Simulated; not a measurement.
# Al2Si2C: what a guessed cell relaxes into, part 2 of 2

Where does this trial cell of Al2Si2C go when cell and atoms are let free?

DFT PBE, scalar-relativistic, plane waves, PAW. The steps go on from the part before.

## Step 5: Spin check on a coarse mesh

The input, input.yaml:

```yaml
crystal:
  lattice:
    - [3.8845508391, 0.0, 0.0]
    - [0.0, 3.8845508391, 0.0]
    - [0.0, 0.0, 5.3806413859]
  atoms:
    - { symbol: Al, position: [0.5, 0.0, 0.5] }
    - { symbol: Al, position: [0.0, 0.5, 0.5] }
    - { symbol: Si, position: [0.5, 0.0, 0.0] }
    - { symbol: Si, position: [0.0, 0.5, 0.0] }
    - { symbol: C, position: [0.0, 0.0, 0.0], spin: 1.0 }
basis:
  ecutwfc: 420
kpoints:
  mp_grid: { grid: [4, 4, 4] }
hamiltonian:
  xc: pbe
scf:
  occupations: { method: gaussian, width: 0.1 }
  lower_state_search: "off"
output:
  forces: true
  stress: true
  eigenvalues: true
  populations: true
magnetization:
  spin_polarized: true
```

Started as:

```
$ dft run input.yaml --threads 1 --pin off --max-ram 2048MiB --backend cpu --events-out ev --progress --plain --runs-dir out
```

The program printed, cut to the lines that bear on the results:

```text
[...]
SCF converged after 19 iterations
Magnetization: 0.0000 μB (9.0000 up, 9.0000 down)
Absolute magnetization: 0.0000 μB (∫|ρ↑−ρ↓|, with the PAW one-centre terms)
Spin contamination: 0.0000 ħ² per cell (⟨S²⟩ above its minimum at these occupations)
Per-site moments (μB) at R_I (Å): [(-7.741835764763326e-7, 1.109757285841875), (-7.741835763949054e-7, 1.109757285841875), (7.511455781473025e-7, 0.801188610564375), (7.511455781008438e-7, 0.801188610564375), (1.4684478401523337e-6, 0.801188610564375)]
Free energy (F): -2592.908694 eV
[...]
E sigma→0 (E₀):  -2592.894820 eV
Entropy (-TS):   -0.027747 eV (-5.549 meV/atom)
Fermi energy:    7.088681 eV
[...]
--- Forces (eV/Å), atoms counted from 1 ---
  atom   1  Al    -0.00000000     0.00000000     0.00000000
  atom   2  Al     0.00000000     0.00000000     0.00000000
  atom   3  Si     0.00000000     0.00000000     0.00000000
  atom   4  Si     0.00000000     0.00000000     0.00000000
  atom   5  C      0.00000000     0.00000000     0.00000000
[...]
--- Stress (GPa, compression-positive) ---
        0.211352       0.000000       0.000000
        0.000000       0.211352       0.000000
        0.000000       0.000000      -0.068846
  P = ⅓ Tr σ = 0.1180 GPa (1.180 kbar)
--- Band table (eV; the first three rows and the last of 36) ---
  k-point 0 ↑: bands = ["-7.3271", "-0.3405", "0.9240", "0.9240", "1.0950", "3.3939", "3.8378", "7.9975", "7.9975", "8.0713", "8.8304", "10.8478", "11.0215", "11.0215", "11.1613"]
[...]
--- Löwdin populations: 5 sites ---
  site symbol       q [e]    m [muB]
     0     Al      2.9799    -0.0000
     1     Al      2.9799    -0.0000
     2     Si      3.5057     0.0000
     3     Si      3.5057     0.0000
     4      C      4.7659     0.0000
  spilling = 0.014609 (of n_electrons = 18.000000)
```

Wall time 6.4 s (1 thread of Arm Neoverse V1, shared host); peak memory 0.33 GiB.

By site:

| atom | Löwdin electrons |
| --- | --- |
| Al1 | 2.98 |
| Al2 | 2.98 |
| Si3 | 3.51 |
| Si4 | 3.51 |
| C5 | 4.77 |

The Löwdin counts miss 0.26 of the 18 electrons, which the atomic orbitals do not span, so they are no charges.

The same cell is solved with trial moments on C. The largest site moment that stays is 0.00 μB and the cell's total 0.00 μB. The workflow keeps spin only above 0.25 μB on a site, so the next run goes without spin.

## Step 6: Full relaxation

The end of the coarse run is made exact in the group found at a tolerance of 0.06 Å and reduced to its primitive cell.

The input, input.yaml:

```yaml
crystal:
  lattice:
    - [3.8845508391, 0.0, 0.0]
    - [0.0, 3.8845508391, 0.0]
    - [0.0, 0.0, 5.3806413859]
  atoms:
    - { symbol: Al, position: [0.5, 0.0, 0.5] }
    - { symbol: Al, position: [0.0, 0.5, 0.5] }
    - { symbol: Si, position: [0.5, 0.0, 0.0] }
    - { symbol: Si, position: [0.0, 0.5, 0.0] }
    - { symbol: C, position: [0.0, 0.0, 0.0] }
basis:
  ecutwfc: 420
kpoints:
  mp_grid: { grid: [10, 10, 8] }
hamiltonian:
  xc: pbe
scf:
  occupations: { method: gaussian, width: 0.1 }
output:
  forces: true
  stress: true
  eigenvalues: true
  write_density: true
  write_potential: true
  elf: true
  volumetric_format: npy
relax:
  adjacent_minimum: "off"
  f_tol: 0.01
  max_steps: 80
  cell: { stress_tol: 0.05 }
```

Started as:

```
$ dft run input.yaml --threads 1 --pin off --max-ram 2048MiB --backend cpu --events-out ev --progress --plain --runs-dir out
```

The program printed, cut to the lines that bear on the results:

```text
Warning: RAYON_NUM_THREADS=1 ignored (pool sized by the plan → 1); use --threads N
[...]
[... 5 set-up lines as earlier in the session ...]
[...]
Crystal: 5 atoms, lattice volume = 81.192 Å³
Basis set: ecut = 420 eV, 1593 PW (Γ), exchange–correlation on 54×54×72 points (8 copies of the dense FFT grid, shifted against one another)
Bands: 14, of which v1, the nominal top of the filled ones, is band 9 counted from 1 (8 counted from 0)
[... 1 set-up line as earlier in the session ...]
Space group: P4/mmm (ITA 123), of the structure as read, at distance tolerance 4.3e-5 Å
k-points: 105 of 800
[...]
  P = ⅓ Tr σ = 0.0018 GPa (0.018 kbar)
--- Band table (eV; the first three rows and the last of 105) ---
  k-point 0: bands = ["-7.3190", "-0.2528", "0.9045", "0.9045", "1.1058", "3.2538", "3.8638", "7.9491", "8.0204", "8.0204", "8.8204", "10.9271", "10.9981", "10.9981"]
[...]
--- Relaxed structure (4 steps of the walk, 4 accepted, 2 SCFs on fresh bases) ---
  F+E_penalty+E_count = -2593.13251497 eV   max|allowed force component| = 3.077e-30 eV/Å   (the final SCF, on the basis selected at the relaxed cell)
  cell:  # Å, volume = 80.9905 Å³
    - [3.901498607682995, 1.0798317438274164e-35, 0.0]
    - [1.0798317438274164e-35, 3.901498607682995, 0.0]
    - [0.0, 0.0, 5.3207301798738555]
  atoms:
    - { symbol: Al, position: [0.5000000000000001, 7.988838902388595e-38, 0.5] }
    - { symbol: Al, position: [-5.517140563195043e-36, 0.5000000000000001, 0.5] }
    - { symbol: Si, position: [0.5000000000000001, -3.0744925472828906e-37, 0.0] }
    - { symbol: Si, position: [-2.4668566186466644e-36, 0.5000000000000001, 0.0] }
    - { symbol: C, position: [5.834273259017136e-37, 4.672260327760611e-37, 0.0] }
```

Wall time 48 s (1 thread of Arm Neoverse V1, shared host); peak memory 0.41 GiB.

Relaxation path:

```
step  E - E(step 1) (eV/cell)  largest force component (eV/Å)  pressure (GPa)  volume (Å³)
   1                   0.0000                          0.0000            0.08        81.19
   2                  -0.0056                          0.0000            0.37        80.73
   3                  -0.0063                          0.0000           -0.03        81.03
   4                  -0.0063                          0.0000           -0.03        81.03
   5                  -0.0063                          0.0000            0.00        80.99
   6                  -0.0063                          0.0000            0.00        80.99
```

Step 1 is the start. Steps 4, 6 each repeat the geometry before them on a plane-wave basis chosen anew, so the energy can jump there without any move.

|  | before | after | change |
| --- | --- | --- | --- |
| a (Å) | 3.885 | 3.901 | +0.4 % |
| b (Å) | 3.885 | 3.901 | +0.4 % |
| c (Å) | 5.381 | 5.321 | -1.1 % |
| volume (Å³/atom) | 16.24 | 16.20 | -0.2 % |
| shortest distance (Å) | 1.942 | 1.951 | +0.4 % |
| space group (0.01 Å) | P4/mmm | P4/mmm | same |

The run keeps the 16 symmetry operations of the start, so it could not have lowered the symmetry.

Density in a lattice plane of the grid's cell (edges 3.90 and 5.32 Å, at 0.000 of the third edge), which holds Al and Si and C.

Ten even steps from '0' (0.05 e/Å³) to '9' (1.72 e/Å³):
```
997533210001233579
664322211111222346
222111112221111122
110000111111100001
000000011111000000
000000011111000000
000000000000000000
000000000000000000
000000000000000000
000000000000000000
000000000000000000
000000000000000000
000000000000000000
000000011111000000
000000011111000000
110000111111100001
222111112221111122
664322211111222346
997533210001233579
999643210001234699
```
Columns run along the first of these edges and rows up along the second, over one cell in 18 and 20 even steps from the bottom left corner. Atoms in the plane (fractional): Al at (0.50, 0.50), Si at (0.50, 0.00), C at (0.00, 0.00).

ELF in the same plane.

Ten even steps from ' ' (0.01) to '@' (0.88):
```
::==##@@%%%%**----==----**%%%%@@##==
####%%%%####**++++**++++**####%%%%##
%%%%##**++++**%%@@@@@@%%**++++**##%%
++++==----==**%%@@@@@@%%**==----==++
::......::--++%%@@@@@@%%++--::......
    ....::==**%%@@@@@@%%**==::....  
......::--++****######****++--::....
::----==++**++--......--++**++==----
====++**##**--  ..--..  --**##**++==
==++++####**--  --**--  --**####++++
====++**##**--  ..--..  --**##**++==
::----==++**++--......--++**++==----
......::--++****######****++--::....
    ....::==**%%@@@@@@%%**==::....  
::......::--++%%@@@@@@%%++--::......
++++==----==**%%@@@@@@%%**==----==++
%%%%##**++++**%%@@@@@@%%**++++**##%%
####%%%%####**++++**++++**####%%%%##
::==##@@%%%%**----==----**%%%%@@##==
  ::**@@@@%%**--==##==--**%%@@@@**::
```
Columns run along the first of these edges and rows up along the second, over one cell in 18 and 20 even steps from the bottom left corner. Atoms in the plane (fractional): Al at (0.50, 0.50), Si at (0.50, 0.00), C at (0.00, 0.00).

Both are smooth fields of the valence electrons: close to the nuclei they are not physical.

Outside the cores ELF peaks at 0.89 on the Si–Al line, 1.2 Å from Si; 0.86 on the Al–Si line, 1.1 Å from Al; 0.83 on the C–Si line, 0.8 Å from C.

## Step 7: Variant: n_extra_bands 4, chi_scale 0.3

input.yaml: that of step 6 with these lines changed.

```diff
@@ -19,10 +19,8 @@
   occupations: { method: gaussian, width: 0.1 }
+  n_extra_bands: 4
+  initial_density: { chi_scale: 0.3 }
 output:
   forces: true
+  eigenvalues: true
   stress: true
-  eigenvalues: true
-  write_density: true
-  write_potential: true
-  elf: true
-  volumetric_format: npy
 relax:
```

Started as:

```
$ dft run input.yaml --threads 1 --pin off --max-ram 2048MiB --backend cpu --events-out ev --progress --plain --runs-dir out
```

The program printed, cut to the lines that bear on the results:

```text
Warning: RAYON_NUM_THREADS=1 ignored (pool sized by the plan → 1); use --threads N
scf.n_extra_bands = 4 over 9 filled bands (N_el = 18.0): the run solves 13 bands
[...]
[... 5 set-up lines as earlier in the session ...]
[...]
Crystal: 5 atoms, lattice volume = 81.192 Å³
Basis set: ecut = 420 eV, 1593 PW (Γ), exchange–correlation on 54×54×72 points (8 copies of the dense FFT grid, shifted against one another)
Bands: 13, of which v1, the nominal top of the filled ones, is band 9 counted from 1 (8 counted from 0)
[... 2 set-up lines as earlier in the session ...]
[...]
  P = ⅓ Tr σ = 0.0018 GPa (0.018 kbar)
--- Band table (eV; the first three rows and the last of 105) ---
  k-point 0: bands = ["-7.3190", "-0.2528", "0.9045", "0.9045", "1.1058", "3.2538", "3.8638", "7.9491", "8.0204", "8.0204", "8.8204", "10.9271", "10.9981"]
[...]
--- Relaxed structure (4 steps of the walk, 4 accepted, 2 SCFs on fresh bases) ---
  F+E_penalty+E_count = -2593.13251498 eV   max|allowed force component| = 1.657e-30 eV/Å   (the final SCF, on the basis selected at the relaxed cell)
  cell:  # Å, volume = 80.9905 Å³
    - [3.901498591555627, -1.2957980925928996e-34, 0.0]
    - [-1.2957980925928996e-34, 3.901498591555627, 0.0]
    - [0.0, 0.0, 5.320729643438497]
  atoms:
    - { symbol: Al, position: [0.5000000000000001, -3.873376437521752e-36, 0.5] }
    - { symbol: Al, position: [-7.576324311792543e-35, 0.5000000000000001, 0.5] }
    - { symbol: Si, position: [0.5000000000000001, 5.8100646562826215e-36, 0.0] }
    - { symbol: Si, position: [-3.702947874270793e-35, 0.5000000000000001, 0.0] }
    - { symbol: C, position: [1.1775064370066119e-35, 8.52142816254785e-36, 0.0] }
```

Wall time 45 s (1 thread of Arm Neoverse V1, shared host); peak memory 0.39 GiB.

| run | ending | energy change | pressure (GPa) | gap (eV) | force (eV/Å) | cycles | time |
| --- | --- | --- | --- | --- | --- | --- | --- |
| step 6 | converged | 0 | 0.0 | 0.00 | 0.00 | - | 48 s |
| variant | converged | 0.0 meV/atom | 0.0 | 0.00 | 0.00 | - | 45 s |

With the changed band count and start the energy agrees within 0.5 meV/atom.

## Step 8: Outcome

The summary covers parts 1 to 2. Changes of volume or cell count from the first structure of part 1.

| quantity | value |
| --- | --- |
| symmetry at the end (tolerance 0.05 Å) | space group P4/mmm (No. 123) |
| conventional cell | a = 3.901 Å, b = 3.901 Å, c = 5.321 Å, α = 90.00°, β = 90.00°, γ = 90.00° |
| volume | 16.20 Å³/atom |
| energy over the elements | +0.89 eV/atom |
| gap on the mesh | none (metal) |

**Reading.** The space group P4/mmm (No. 123) is kept, and the volume per atom grows by 7.6 % from the first guess. The formation energy is positive, so the separate elements lie lower. No finished test with a distortion of lower symmetry is shown, so the end may be a saddle point. Other magnetic orders were not searched.
